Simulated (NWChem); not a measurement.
# SiH3SOF (SMILES O[SiH](F)S): levels of theory compared

Wanted: a comparison of 3 runs (HF/def2-SVP, HF/6-31+G*, PBE0/def2-SVP) of SiH3SOF. 

Program for the calculation: NWChem 7.3.0.

### 1 The system as given

The species is SiH3SOF (7 atoms), meant as a singlet with charge 0. As SMILES, `O[SiH](F)S`. Geometry: relaxed at PBE0-D4/def2-TZVP. This is one conformer, not always the lowest.

Bond lengths: O1–Si2 1.624 Å, Si2–F3 1.594 Å, Si2–S4 2.124 Å, O1–H5 0.959 Å, Si2–H6 1.470 Å, S4–H7 1.344 Å. Angles: O1–Si2–F3 112.2°, O1–Si2–S4 108.9°, F3–Si2–S4 107.3°, O1–Si2–H6 106.6°, F3–Si2–H6 107.1°, S4–Si2–H6 114.9°, Si2–O1–H5 118.6°, Si2–S4–H7 93.3°.

### 2 Energy and forces at HF/def2-SVP (run 1)

Input file m1.nw:

```
start m1
memory stack 880 mb heap 220 mb global 1100 mb
charge 0

geometry units au noautosym nocenter noautoz
O     -2.36725992     1.95907907    -0.55860304
Si    -0.04403062     0.39646454     0.69787586
F      2.59686164     1.80242078     0.34827652
S      0.25511303    -3.16925968    -1.11928478
H     -2.48253321     2.03788065    -2.36574814
H     -0.55047722     0.28081330     3.42758524
H      2.70797754    -3.43590004    -0.51646215
end

basis "ao basis" spherical bse
* library def2-SVP
end

scf
thresh 1e-08
maxiter 80
print low
end

task scf gradient
```

Run with:

```console
$ nwchem m1.nw > m1.out
```

The log of the run:

```text
[...]
  functions       =    79
[...]
  wavefunction    = RHF
[...]
         Total SCF energy =   -862.295207554331
      One-electron energy =  -1656.564163681312
      Two-electron energy =    562.656092784200
 Nuclear repulsion energy =    231.612863342781
        Time for solution =      9.4s
[...]
                         RHF ENERGY GRADIENTS
    atom               coordinates                        gradient
                 x          y          z           x          y          z
   1 O      -2.367260   1.959079  -0.558603    0.000428  -0.001845   0.019952
   2 Si     -0.044031   0.396465   0.697876    0.011078   0.001757  -0.013037
   3 F       2.596862   1.802421   0.348277   -0.006967  -0.003560   0.002475
   4 S       0.255113  -3.169260  -1.119285   -0.006967   0.002207  -0.000378
   5 H      -2.482533   2.037881  -2.365748    0.000845  -0.001009  -0.015222
   6 H      -0.550477   0.280813   3.427585   -0.002208   0.000587   0.003973
   7 H       2.707978  -3.435900  -0.516462    0.003790   0.001863   0.002238
 Task  times  cpu:       14.7s     wall:       14.7s
 Total times  cpu:       14.7s     wall:       14.7s
```

Run time: 16 s. Hardware: 1 thread of Intel Xeon Platinum 8259CL at 2.50GHz (Skylake/Cascade Lake), shared host; peak memory 0.1 GiB.

### 3 Energy and forces at HF/6-31+G(d) (spherical functions) (run 2)

Input file test.xyz:

```xyz
7
FH3OSSi gradient
O     -1.252700     1.036700    -0.295600
Si    -0.023300     0.209800     0.369300
F      1.374200     0.953800     0.184300
S      0.135000    -1.677100    -0.592300
H     -1.313700     1.078400    -1.251900
H     -0.291300     0.148600     1.813800
H      1.433000    -1.818200    -0.273300
```

Input file test.nw:

```
start test
title "FH3OSSi gradient"
memory total 2200 mb
geometry units angstroms noautosym nocenter noautoz
  load test.xyz
end
basis spherical bse
  * library 6-31+G*
end
scf
  thresh 1e-08
  maxiter 80
  noprint "final vectors analysis"
end
task scf gradient
```

Run with:

```console
$ nwchem test.nw > test.out
```

The log of the run:

```text
[...]
  functions       =    86
[...]
  wavefunction    = RHF
[...]
         Total SCF energy =   -862.619471805885
      One-electron energy =  -1656.808934931849
      Two-electron energy =    562.576583149557
 Nuclear repulsion energy =    231.612879976406
        Time for solution =     30.0s
[...]
                         RHF ENERGY GRADIENTS
    atom               coordinates                        gradient
                 x          y          z           x          y          z
   1 O      -2.367260   1.959079  -0.558603   -0.000050  -0.000944   0.015461
   2 Si     -0.044031   0.396465   0.697876    0.006363  -0.001123  -0.012614
   3 F       2.596861   1.802421   0.348276   -0.001369  -0.000129   0.001481
   4 S       0.255113  -3.169259  -1.119285   -0.011309   0.000218  -0.002944
   5 H      -2.482533   2.037881  -2.365748    0.001251  -0.001279  -0.011236
   6 H      -0.550477   0.280813   3.427585   -0.002447   0.000713   0.006207
   7 H       2.707977  -3.435900  -0.516462    0.007561   0.002546   0.003645
[...]
```

Wall time 47 s (1 thread of Intel Xeon Platinum 8259CL at 2.50GHz (Skylake/Cascade Lake), shared host); peak memory 0.1 GiB.

### 4 Energy and forces at PBE0/def2-SVP (run 3)

Input file run.py:

```python
from ase import Atoms
from ase.calculators.nwchem import NWChem

molecule = Atoms(['O', 'Si', 'F', 'S', 'H', 'H', 'H'], positions=[
    [-1.252700, 1.036700, -0.295600],
    [-0.023300, 0.209800, 0.369300],
    [1.374200, 0.953800, 0.184300],
    [0.135000, -1.677100, -0.592300],
    [-1.313700, 1.078400, -1.251900],
    [-0.291300, 0.148600, 1.813800],
    [1.433000, -1.818200, -0.273300],
])

calc = NWChem(
    label='input',
    theory='dft',
    memory='2200 mb',
    basis='def2-SVP',
    basispar='spherical bse',
    dft={'xc': 'pbe0', 'mult': '1', 'grid': 'xfine', 'convergence': 'energy 1e-08', 'iterations': '100', 'mulliken': None},
)
molecule.calc = calc

forces = molecule.get_forces()
print(f"energy = {molecule.get_potential_energy():.6f} eV")
print("forces (eV/A):")
for s, f in zip(molecule.symbols, forces):
    print(f"{s:2s} {f[0]:10.5f} {f[1]:10.5f} {f[2]:10.5f}")
print("dipole (e A):", molecule.get_dipole_moment().round(4))
```

Run with:

```console
$ export ASE_NWCHEM_COMMAND="nwchem PREFIX.nwi > PREFIX.nwo"
$ python run.py
```

The log of the run:

```text
energy = -23507.854000 eV
forces (eV/A):
O    -0.44352    0.31079   -0.12480
Si   -0.47061   -0.59938    0.41842
F     0.89222    0.44922   -0.14594
S    -0.13689   -0.13370   -0.13262
H    -0.01959    0.01604   -0.16368
H    -0.01337   -0.00535    0.11914
H     0.19170   -0.03769    0.02946
dipole (e A): [ 0.0291 -0.0522 -0.1518]
```

The calculator wrote input.nwi:

```
title "input"

permanent_dir input

scratch_dir input

start input

geometry units angstrom nocenter noautosym noautoz
  O  -1.2526999999999999e+00 1.0367000000000000e+00 -2.9559999999999997e-01
  Si -2.3300000000000001e-02 2.0979999999999999e-01 3.6930000000000002e-01
  F  1.3742000000000001e+00 9.5379999999999998e-01 1.8429999999999999e-01
  S  1.3500000000000001e-01 -1.6771000000000000e+00 -5.9230000000000005e-01
  H  -1.3137000000000001e+00 1.0784000000000000e+00 -1.2519000000000000e+00
  H  -2.9130000000000000e-01 1.4860000000000001e-01 1.8138000000000001e+00
  H  1.4330000000000001e+00 -1.8182000000000000e+00 -2.7329999999999999e-01
end

memory 2200 mb

basis spherical bse noprint
   * library def2-SVP
end

dft
  xc pbe0
  mult 1
  grid xfine
  convergence energy 1e-08
  iterations 100
  mulliken
end

task dft gradient
```

input.nwo:

```text
Northwest Computational Chemistry Package (NWChem) 7.3.0
             --------------------------------------------------------

           Job information
           ---------------

    nwchem branch   = 7.3.0
    use scalapack   = T
    input           = input.nwi
    prefix          = input.
    data base       = input/input.db
    status          = startup
    nproc           =        1

           Memory information
           ------------------

[... 5 lines left out ...]
    hardfail = no
[... 109 lines left out ...]
  convergence criterion.
[... 43 lines left out ...]
          Spatial weights used:  Erf1
[... 32 lines left out ...]
 1-e energy   =   -1654.587284
[... 50 lines left out ...]
           Coulomb energy =      628.067820274337
[... 627 lines left out ...]
          Convergence on density requested:  1.00D-05
[... 29 lines left out ...]
          total energy or number of iterations.
[... 38 lines left out ...]
                 ----------------------------------------
                 |  Time  |  1-e(secs)   |  2-e(secs)   |
                 ----------------------------------------
                 |  CPU   |       0.01   |       4.37   |
                 ----------------------------------------
                 |  WALL  |       0.01   |       4.37   |
                 ----------------------------------------

 Task  times  cpu:       40.7s     wall:       40.7s
 Total times  cpu:       40.7s     wall:       40.7s
```

It took 42 s on 1 thread of Intel Xeon Platinum 8259CL at 2.50GHz (Skylake/Cascade Lake), shared host; peak memory 0.14 GiB.

### 5 The series

| run | level | iteration cap | module | energy (Eh) | largest force (eV/Å) | wall time |
| --- | --- | --- | --- | --- | --- | --- |
| 1 | HF/def2-SVP | 80 | scf | -862.295208 | 1.031 | 16 s |
| 2 | HF/6-31+G* (spherical functions) | 80 | scf | -862.619472 | 0.797 | 47 s |
| 3 | PBE0/def2-SVP | 100 | dft | -863.897707 | 1.010 | 42 s |

### 6 Summary of results

| quantity | value |
| --- | --- |
| run 3: total energy | -863.89771 Eh |
| run 3: dipole moment | 0.78 D |
| run 3: HOMO energy | -7.80 eV |
| run 3: LUMO energy | 0.56 eV |
| run 3: HOMO–LUMO gap | 8.36 eV |
| run 3: largest force on an atom | 1.010 eV/Å |

All runs together took 1.8 min, the longest 47 s.
